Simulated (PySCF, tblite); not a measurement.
**C3H3F6P: geometry, infrared bands and NMR shifts**

Wanted: the infrared bands and NMR shifts of C3H3F6P (`CP(C(F)(F)F)C(F)(F)F`), by calculation.

Programs: tblite 0.8.0 and PySCF 2.14.0, with density-fitted response routines of our own. Each step states its level of theory. These are calculated values for one molecule in the gas phase, unless marked as measured. Atoms count from 0, in the outputs and in this text.

## Step 1: The starting structure

13 atoms, charge 0, multiplicity 1; geometry from: force field or distance geometry start.

Bonds of the start (Å): C0–P1 1.82, P1–C2 1.73, C2–F3 1.31, C2–F4 1.33, C2–F5 1.35, P1–C6 1.74, C6–F7 1.34, C6–F8 1.34, C6–F9 1.32, C0–H10 1.09, C0–H11 1.09, C0–H12 1.11.

## Step 2: Geometry optimisation with GFN2-xTB

The job: settings as JSON, then the geometry in Å.

```
{"job": {"kind": "relax", "xc": "GFN2-xTB", "basis": "xTB"}, "charge": 0, "multiplicity": 1}
C     -0.823600    -1.384300    -0.105200
P     -0.177900     0.154600    -0.840200
C     -0.682500     1.339300     0.322300
F     -0.408800     0.927200     1.538600
F     -0.077100     2.479200     0.016100
F     -2.016800     1.436000     0.128900
C      1.498800     0.078300    -0.370500
F      1.586900    -0.226900     0.928700
F      2.019000    -0.897100    -1.127900
F      2.034100     1.255800    -0.649000
H     -0.574000    -1.503000     0.949600
H     -0.453500    -2.258200    -0.639500
H     -1.929000    -1.400300    -0.169600
```

Started as:

```
$ OMP_NUM_THREADS=1 python probes_run.py task.json out
```

The driver reads the jobs from task.json and runs them one after another.

What it wrote:

```text
step      E/eV     max force
  0   -1056.57474    6.074
  1   -1057.10499    2.603
  2   -1057.40623    0.854
  3   -1057.49554    0.665
  4   -1057.54883    0.856
  5   -1057.58483    0.584
  6   -1057.61218    0.345
  7   -1057.62912    0.300
  8   -1057.63927    0.282
  9   -1057.64342    0.121
 10   -1057.64468    0.074
 11   -1057.64534    0.084
 12   -1057.64599    0.099
 13   -1057.64663    0.079
 14   -1057.64735    0.092
 15   -1057.64841    0.094
 16   -1057.65009    0.164
 17   -1057.65194    0.171
 18   -1057.65299    0.091
 19   -1057.65333    0.036
 20   -1057.65349    0.033
 21   -1057.65369    0.054
 22   -1057.65395    0.061
 23   -1057.65413    0.036
 24   -1057.65421    0.015
 25   -1057.65424    0.016
 26   -1057.65427    0.020
 27   -1057.65429    0.019
 28   -1057.65432    0.014
 29   -1057.65433    0.015
 30   -1057.65435    0.014
 31   -1057.65437    0.017
 32   -1057.65439    0.015
 33   -1057.65441    0.009
```

The steps of the relaxation: (not every step is listed)

| step | energy from step 0 (eV) | largest force (eV/Å) |
| --- | --- | --- |
| 0 | 0.0000 | 6.0744 |
| 1 | -0.5303 | 2.6032 |
| 2 | -0.8315 | 0.8539 |
| 3 | -0.9208 | 0.6655 |
| 4 | -0.9741 | 0.8561 |
| 5 | -1.0101 | 0.5838 |
| 6 | -1.0374 | 0.3445 |
| 7 | -1.0544 | 0.3002 |
| 8 | -1.0645 | 0.2820 |
| 10 | -1.0699 | 0.0738 |
| 12 | -1.0712 | 0.0993 |
| 14 | -1.0726 | 0.0917 |
| 16 | -1.0754 | 0.1642 |
| 18 | -1.0783 | 0.0908 |
| 20 | -1.0787 | 0.0328 |
| 22 | -1.0792 | 0.0613 |
| 24 | -1.0795 | 0.0149 |
| 26 | -1.0795 | 0.0204 |
| 28 | -1.0796 | 0.0136 |
| 29 | -1.0796 | 0.0152 |
| 30 | -1.0796 | 0.0141 |
| 31 | -1.0796 | 0.0166 |
| 32 | -1.0796 | 0.0152 |
| 33 | -1.0797 | 0.0085 |

Distances of close pairs at the start and the end, largest changes first:

| bond | before (Å) | after (Å) | change (Å) |
| --- | --- | --- | --- |
| P1–C2 | 1.735 | 1.900 | +0.166 |
| P1–C6 | 1.743 | 1.900 | +0.157 |
| C2–F3 | 1.313 | 1.337 | +0.024 |
| C0–H12 | 1.107 | 1.090 | -0.017 |
| C0–P1 | 1.824 | 1.836 | +0.012 |
| C2–F5 | 1.352 | 1.341 | -0.010 |
| C6–F9 | 1.323 | 1.332 | +0.009 |
| C2–F4 | 1.327 | 1.332 | +0.006 |

The next job starts from the end point, and lists it.

## Step 3: Harmonic vibrations with GFN2-xTB

The job: settings as JSON, then the geometry in Å.

```
{"job": {"kind": "ir", "xc": "GFN2-xTB", "basis": "xTB"}, "charge": 0, "multiplicity": 1}
C     -0.841086    -1.395893    -0.106519
P     -0.250949     0.100887    -0.990364
C     -0.788675     1.370398     0.317583
F     -0.539295     1.010659     1.581267
F     -0.222425     2.559645     0.118713
F     -2.116508     1.531767     0.218451
C      1.558457     0.012306    -0.416467
F      1.720701    -0.295809     0.874755
F      2.171874    -0.949738    -1.121497
F      2.207531     1.153440    -0.642479
H     -0.519636    -1.409205     0.936188
H     -0.454879    -2.272284    -0.626856
H     -1.929498    -1.415685    -0.160504
```

What it wrote:

```text
mode    cm-1     km/mol
  1      16.7      0.11
  2      56.1      1.31
  3      98.1      2.72
  4     136.9      0.91
  5     189.8      0.04
  6     194.2      4.10
  7     210.7      4.47
  8     243.5      1.19
  9     258.7      0.87
 10     320.0      9.24
 11     418.2     35.34
 12     418.8     38.63
 13     458.6      6.37
 14     471.3      0.72
 15     476.5     11.20
 16     499.1      3.62
 17     667.8      7.37
 18     669.9     15.88
 19     753.9     15.79
 20     883.7     24.37
 21     909.8     20.00
 22    1031.7    283.52
 23    1059.3     97.93
 24    1061.6     56.41
 25    1072.5     83.15
 26    1078.7    430.73
 27    1100.3    429.95
 28    1322.5      3.49
 29    1407.1     14.30
 30    1421.8     10.91
 31    2985.0      6.51
 32    3006.0      0.09
 33    3010.9      3.72
```

The strongest bands and the atoms that carry them (share of the mass-weighted mode):

| cm⁻¹ | km/mol | atoms |
| --- | --- | --- |
| 418 | 35.3 | P1 59 % |
| 419 | 38.6 | P1 42 %, F7 13 %, F3 13 %, F9 12 % |
| 1032 | 283.5 | C2 34 %, C6 34 %, F5 12 %, F8 12 % |
| 1059 | 97.9 | C2 35 %, C6 35 %, F3 10 %, F7 10 % |
| 1062 | 56.4 | C6 36 %, C2 35 %, F8 14 %, F5 14 % |
| 1072 | 83.2 | C6 34 %, C2 34 %, F9 15 %, F4 14 % |
| 1079 | 430.7 | C6 36 %, C2 36 %, F7 13 %, F3 13 % |
| 1100 | 429.9 | C2 35 %, C6 35 %, F4 14 %, F9 14 % |

## Step 4: Shielding tensors: PBE0/pcSseg-1

Same as in step 3 but for these lines:

```diff
@@ -1,2 +1,2 @@
-{"job": {"kind": "ir", "xc": "GFN2-xTB", "basis": "xTB"}, "charge": 0, "multiplicity": 1}
+{"job": {"kind": "nmr", "xc": "PBE0", "basis": "pcSseg-1"}, "charge": 0, "multiplicity": 1}
 C     -0.841086    -1.395893    -0.106519
```

Method: GIAO PBE0/pcSseg-1 NMR shielding, non-relativistic, gas phase.

What it wrote:

```text
coarse grid: 13264 points
cycle   1  E = -1055.2979878693  dE =  1.620e+00  |g| = 1.214e+00  |ddm| = 3.214e+00
cycle   2  E = -1054.9815742466  dE =  3.164e-01  |g| = 1.904e+00  |ddm| = 1.492e+00
cycle   3  E = -1055.5474456181  dE = -5.659e-01  |g| = 5.607e-02  |ddm| = 9.512e-01
cycle   4  E = -1055.5477725126  dE = -3.269e-04  |g| = 4.193e-02  |ddm| = 6.996e-02
cycle   5  E = -1055.5480503935  dE = -2.779e-04  |g| = 1.086e-02  |ddm| = 2.741e-02
cycle   6  E = -1055.5480676028  dE = -1.721e-05  |g| = 1.932e-03  |ddm| = 7.039e-03
cycle   7  E = -1055.5480681957  dE = -5.929e-07  |g| = 6.615e-04  |ddm| = 1.831e-03
final grid: 131296 points
cycle   8  E = -1055.6463138503  dE = -6.226e-05  |g| = 8.964e-03  |ddm| = 2.498e-02
cycle   9  E = -1055.6463025368  dE =  1.131e-05  |g| = 1.227e-02  |ddm| = 1.215e-02
cycle  10  E = -1055.6463298186  dE = -2.728e-05  |g| = 6.277e-04  |ddm| = 6.735e-03
cycle  11  E = -1055.6463298779  dE = -5.934e-08  |g| = 3.370e-04  |ddm| = 7.078e-04
cycle  12  E = -1055.6463298981  dE = -2.023e-08  |g| = 5.025e-05  |ddm| = 2.477e-04
cycle  13  E = -1055.6463298986  dE = -5.123e-10  |g| = 1.688e-05  |ddm| = 5.795e-05
converged SCF energy = -1055.6463298986

GIAO shielding tensors (ppm)
atom      isotropic    diamagn.    paramagn.     s11        s22        s33       span
  0 C      180.366     252.990     -72.624    168.586    181.316    191.196     22.610
  1 P      334.858     964.546    -629.688    221.207    379.228    404.137    182.930
  2 C       48.222     246.669    -198.447     41.381     47.897     55.389     14.008
  3 F      246.245     476.000    -229.755    162.536    251.816    324.383    161.847
  4 F      240.332     472.772    -232.440    157.572    244.329    319.095    161.522
  5 F      242.147     473.097    -230.950    158.277    238.369    329.794    171.517
  6 C       48.228     246.674    -198.447     41.402     47.892     55.389     13.987
  7 F      246.288     475.996    -229.708    162.538    251.876    324.450    161.912
  8 F      242.142     473.094    -230.952    158.299    238.396    329.730    171.431
  9 F      240.311     472.774    -232.463    157.528    244.318    319.088    161.560
 10 H       29.264      30.529      -1.265     24.864     28.642     34.287      9.422
 11 H       30.179      29.190       0.989     25.262     27.484     37.792     12.529
 12 H       30.181      29.197       0.985     25.259     27.503     37.783     12.524
```

Wall time 54 s (1 thread of Arm Neoverse N1, shared host); peak memory 0.85 GiB.

Shifts follow as δ = σ(reference) − σ, with reference shieldings (ppm) from runs at the same level and on the same kind of geometry: 1H TMS 31.72, 13C TMS 186.9, 19F CFCl3 170.9, 31P H3PO4 318.4. The references are single molecules in the gas phase. Atoms listed in one row are averaged.

| atoms | environment | σ (ppm) | δ (ppm) | δ scaled to CDCl3 |
| --- | --- | --- | --- | --- |
| C2, C6 | CF3 carbon | 48.2 | 138.7 | 133.5 |
| C0 | methyl carbon bonded to P | 180.4 | 6.6 | 4.5 |
| H10, H11, H12 | hydrogen on a methyl carbon bonded to P | 29.87 | 1.84 | 1.84 |
| P1 | phosphorus bonded to 3 C | 334.9 | -16.5 | – |
| F3, F4, F5, F7, F8, F9 | fluorine of a CF3 group | 242.9 | -72.0 | – |

The scaled column applies a straight-line fit of computed shieldings to shifts measured in CDCl3, and one for carbons that bear F (root-mean-square error 0.16 ppm for H, 1.9 ppm for C).

The run also stored atomic charges by several schemes (e):

| atoms | Mulliken | IAO | Hirshfeld | ESP fit |
| --- | --- | --- | --- | --- |
| C0 | -0.50 | -0.62 | -0.17 | -0.29 |
| P1 | 0.30 | 0.48 | 0.14 | -0.12 |
| C2, C6 | 0.62 | 0.63 | 0.21 | 0.46 |
| F3, F4, F5, F7, F8, F9 | -0.26 | -0.27 | -0.09 | -0.15 |

Mayer bond orders: C0–P1 1.00, P1–C2 0.88, C2–F3 0.98, C2–F4 1.00, C2–F5 0.98, P1–C6 0.88, C6–F7 0.98, C6–F8 0.98, C6–F9 1.00.

The fields below are evaluated on a grid from the run's orbitals.

Frontier orbitals at PBE0/pcSseg-1, with the share of their density that lies nearest to each atom:

| orbital | energy (eV) | lies on |
| --- | --- | --- |
| HOMO | -8.49 | P1 67 % |
| LUMO | -0.33 | P1 54 %; C2, C6 about 11 % each |

ELF in a plane through or near 9 of the atoms.

Ten even steps from '0' (0.00) to '9' (1.00):
```
0000000000000000000000000000
0000000000000000000000000000
0000000000000000000000000000
0000000001452012651000000000
0000000039999559999200000000
0000000059999789999500000000
0000000007998238997000000000
0000000000256456520000000000
0000125640027887200465210000
0000258871144334411788530000
0001577675598448955737751000
0001478871188558831778741000
0000132126642001476202210000
0000000067572002767610000000
0000002586386105847852000000
0000001367774003677631000000
0000000011110000111100000000
0000000000000000000000000000
0000000000000000000000000000
0000000000000000000000000000
```
The map spans 10.3 Å across and 9.6 Å up, centred on the molecule. Atoms in the plane (x, y in Å): C0 (0.0, 1.6), C2 (-1.4, -0.8), F4 (-1.4, -2.1), F5 (-2.6, -0.3), C6 (1.4, -0.8), F8 (2.6, -0.2), F9 (1.5, -2.1), H11 (0.9, 2.2), H12 (-0.9, 2.2).

On the surface of density 0.002 e/bohr³ the electrostatic potential runs from -0.45 V near F4 to 1.34 V near H11.

## Step 5: Results

| quantity | value |
| --- | --- |
| strongest single infrared mode (GFN2-xTB) | 1079 cm⁻¹, 431 km/mol |
| zero-point energy (GFN2-xTB) | 39.9 kcal/mol |
| 13C shifts against TMS (PBE0/pcSseg-1) | 138.7, 6.6 ppm |
| 1H shifts against TMS (PBE0/pcSseg-1) | 1.84 ppm |
| 31P shifts against H3PO4 (PBE0/pcSseg-1) | -16.5 ppm |
| 19F shifts against CFCl3 (PBE0/pcSseg-1) | -72.0 ppm |
| surface potential, least and greatest | -0.45 V and 1.34 V |

The optimisation took 33 steps and gained 1.080 eV; among the bonded pairs, P1–C2 changed most, from 1.735 to 1.900 Å. No mode is imaginary among the 33: a minimum at this level. The strongest single mode, at 1079 cm⁻¹, moves mainly C6 and C2. Unscaled tight-binding wavenumbers are off by several per cent, some by more. Its intensities can rank the bands wrongly. At PBE0/pcSseg-1: The largest span, 183 ppm, is at P1, where the paramagnetic term is -630 ppm. At PBE0/pcSseg-1, counted by nearest atom on the grid, the HOMO lies on P1 67 %, the LUMO on P1 54 %; C2, C6 about 11 % each.
